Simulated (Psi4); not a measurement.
# H3ISi (silane, iodo-) at PBE0/def2-TZVP (core potential)

Aim: the vertical ionisation energy of H3ISi (silane, iodo-) at PBE0/def2-TZVP (core potential), from 2 runs. 

The results are computed with Psi4 1.11.

## (1) Starting point

The species is H3ISi (5 atoms), typed as a singlet with charge 0. As SMILES, `[SiH3]I`. Geometry: relaxed at PBE0-D4/def2-TZVP.

Bond lengths: Si1–I2 2.439 Å, Si1–H3 1.481 Å, Si1–H4 1.481 Å, Si1–H5 1.481 Å. Angles: I2–Si1–H3 108.5°, I2–Si1–H4 108.5°, I2–Si1–H5 108.4°, H3–Si1–H4 110.5°, H3–Si1–H5 110.5°, H4–Si1–H5 110.5°.

## (2) A single-point energy at PBE0/def2-TZVP (core potential)

File job.in:

```
memory 1600 mb

molecule molecule1 {
  0 1
  Si
  I 1 r2
  H 1 r3 2 a3
  H 1 r4 3 a4 2 d4
  H 1 r5 3 a5 4 d5

  r2 = 2.438896
  r3 = 1.480947
  a3 = 108.45143
  r4 = 1.480953
  a4 = 110.47101
  d4 = 118.73545
  r5 = 1.480958
  a5 = 110.46934
  d5 = 122.53668
  symmetry c1
  no_reorient
  no_com
}

set {
  basis                def2-TZVP
  puream               true
  e_convergence        1e-09
  d_convergence        1e-08
  scf_type             pk
  dft_radial_points    99
  dft_spherical_points 590
}

e_tot = energy('pbe0')
print_variables()
```

Started as:

```console
$ psi4 job.in job.out -n 1
```

job.out:

```text
Psi4 1.11 release

  Memory set to   1.490 GiB by Python driver.

   => Loading Basis Set <=

    Name: DEF2-TZVP
    Role: ORBITAL
    Keyword: BASIS

    !!!  WARNING: ECP capability is in beta. Please check occupations closely.  !!!

         ---------------------------------------------------------
                                   SCF
                              RKS Reference
                        1 Threads,   1525 MiB Core
         ---------------------------------------------------------

  ==> Geometry <==

    Molecular point group: c1
    Full point group: C1

    Geometry (in Angstrom), charge = 0, multiplicity = 1:

[... 95 lines left out ...]
    Weights Tolerance      =       1.00E-15
[... 51 lines left out ...]
   @RKS iter   2:  -588.74938564195099   -4.85373e-02   6.98382e-03 ADIIS/DIIS
[... 3 lines left out ...]
   @RKS iter   6:  -588.92859415701912   -2.36741e-05   5.96689e-06 DIIS
[... 3 lines left out ...]
   @RKS iter  10:  -588.92859433115859   -1.70530e-12   3.33172e-09 DIIS
[... 38 lines left out ...]
    Nuclear Repulsion Energy =            103.8912807339721667
[... 3 lines left out ...]
    Empirical Dispersion Energy =           0.0000000000000000
[... 17 lines left out ...]
 Dipole Y            :         -0.0000729            0.0000606           -0.0000123
[... 25 lines left out ...]
  "SCF TOTAL ENERGY"            =>    -588.928594331159
[... 5 lines left out ...]
  Array Variable Map:
  ----------------------------------------------------------------------------
  "CURRENT DIPOLE"              =>      -0.000025109439 ... -0.450053897722 1 by 3
  "SCF DIPOLE"                  =>      -0.000025109439 ... -0.450053897722 1 by 3
  "SCF TOTAL ENERGIES"          =>    -586.344613776753 ... -588.928594331159 1 by 11

    Psi4 run time: 0:00:19.06
```

Run time: 20 s. Hardware: 1 thread of Intel Xeon Platinum 8488C (Sapphire Rapids), shared host; peak memory 0.64 GiB.

## (3) The doublet cation: energy and forces at UPBE0/def2-TZVP (core potential)

File h3isi.xyz:

```xyz
5
H3ISi
Si    -0.165600     0.069300    -0.077300
I      1.907700    -0.923300     0.737800
H     -1.144400     0.089000     1.033900
H     -0.671300    -0.755700    -1.198400
H      0.123500     1.447000    -0.537300
```

File run.py:

```python
import numpy as np
from ase.calculators.psi4 import Psi4
from ase.io import read

a = read('h3isi.xyz')
calc = Psi4(atoms=a, method='pbe0', basis='def2-TZVP', memory='1600MB', num_threads=1, charge=1, multiplicity=2, label='psi4-calc', reference='uks')
calc.psi4.set_options({'puream': True, 'e_convergence': 1e-09, 'd_convergence': 1e-08, 'scf_type': 'pk', 'dft_radial_points': 99, 'dft_spherical_points': 590, 'maxiter': 200})
a.calc = calc

forces = a.get_forces()
print(f'energy: {a.get_potential_energy():.6f} eV')
print('forces / eV A^-1')
print(np.round(forces, 5))
```

Started as:

```console
$ python run.py
```

psi4-calc.dat:

```text
gradient() will perform analytic gradient computation.

   => Loading Basis Set <=

    Name: DEF2-TZVP
    Role: ORBITAL
    Keyword: BASIS

    !!!  WARNING: ECP capability is in beta. Please check occupations closely.  !!!

         ---------------------------------------------------------
                                   SCF
                              UKS Reference
                        1 Threads,   1525 MiB Core
         ---------------------------------------------------------

  ==> Geometry <==

    Molecular point group: c1
    Full point group: C1

    Geometry (in Angstrom), charge = 1, multiplicity = 2:

[... 95 lines left out ...]
    Weights Tolerance      =       1.00E-15
[... 56 lines left out ...]
   @UKS iter   7:  -588.56240118496760   -8.36618e-06   6.13405e-06 DIIS
[... 8 lines left out ...]
   @UKS iter  16:  -588.56240201301239   -1.37106e-10   3.00786e-08 DIIS
[... 8 lines left out ...]
   @UKS iter  25:  -588.56240207184442    1.95869e-08   2.59279e-07 DIIS
[... 8 lines left out ...]
   @UKS iter  34:  -588.56240216907418    1.94018e-09   1.41332e-06 DIIS
[... 8 lines left out ...]
   @UKS iter  43:  -588.56240218871267   -3.13776e-11   8.69242e-09 DIIS
[... 66 lines left out ...]
    Nuclear Repulsion Energy =            103.8912677661691362
[... 31 lines left out ...]
 Dipole Z            :         13.7629319          -14.1345210           -0.3715891
[... 81 lines left out ...]
   => LibXC Density Thresholds  <==

    XC_HYB_GGA_XC_PBEH:  1.00E-15

   => Molecular Quadrature <=

    Radial Scheme          =       TREUTLER
    Pruning Scheme         =           NONE
    Nuclear Scheme         =       TREUTLER

    Blocking Scheme        =         OCTREE
    BS radius alpha        =              1
    Pruning alpha          =              1
    Radial Points          =             99
    Spherical Points       =            590
    Total Points           =         275500
    Total Blocks           =           2038
    Max Points             =            256
    Max Functions          =            104
    Weights Tolerance      =       1.00E-15

  -Total Gradient:
     Atom            X                  Y                   Z
    ------   -----------------  -----------------  -----------------
       1        0.030925854381    -0.022117118286     0.005651601444
       2       -0.012697843949     0.007702851367    -0.003546189047
       3       -0.004789533136     0.004582831068    -0.002984563141
       4       -0.006520064947     0.007503990819     0.001264838526
       5       -0.006914762261     0.002325400876    -0.000384079500

	total time  =         22 seconds =       0.37 minutes
```

Standard output:

```text
Memory set to   1.490 GiB by Python driver.
  Threads set to 1 by Python driver.

  Memory set to   1.490 GiB by Python driver.
  Threads set to 1 by Python driver.
energy: -16015.598725 eV
forces / eV A^-1
[[-1.59027  1.13731 -0.29062]
 [ 0.65295 -0.3961   0.18235]
 [ 0.24629 -0.23566  0.15347]
 [ 0.33528 -0.38587 -0.06504]
 [ 0.35557 -0.11958  0.01975]]
```

It took 1.8 min on 1 thread of Intel Xeon Platinum 8488C (Sapphire Rapids), shared host; peak memory 0.65 GiB.

## (4) What came out

At PBE0/def2-TZVP (core potential):

```
                                          quantity          value
                       singlet H3ISi: total energy  -588.92859 Eh
                      singlet H3ISi: dipole moment         1.14 D
                        singlet H3ISi: HOMO energy       -7.73 eV
                        singlet H3ISi: LUMO energy       -0.79 eV
                      singlet H3ISi: HOMO–LUMO gap        6.95 eV
                      doublet cation: total energy  -588.56240 Eh
doublet cation: HOMO energy (highest over α and β)      -14.29 eV
 doublet cation: LUMO energy (lowest over α and β)      -12.17 eV
                              doublet cation: ⟨S²⟩          0.754
          doublet cation: largest force on an atom     1.977 eV/Å
vertical ionisation energy (to the doublet cation)       9.965 eV
```

**Reading.** Removing an electron at fixed nuclei costs 9.96 eV (230 kcal/mol). The negative HOMO energy of the first species, 7.73 eV, lies 2.23 eV below that difference.
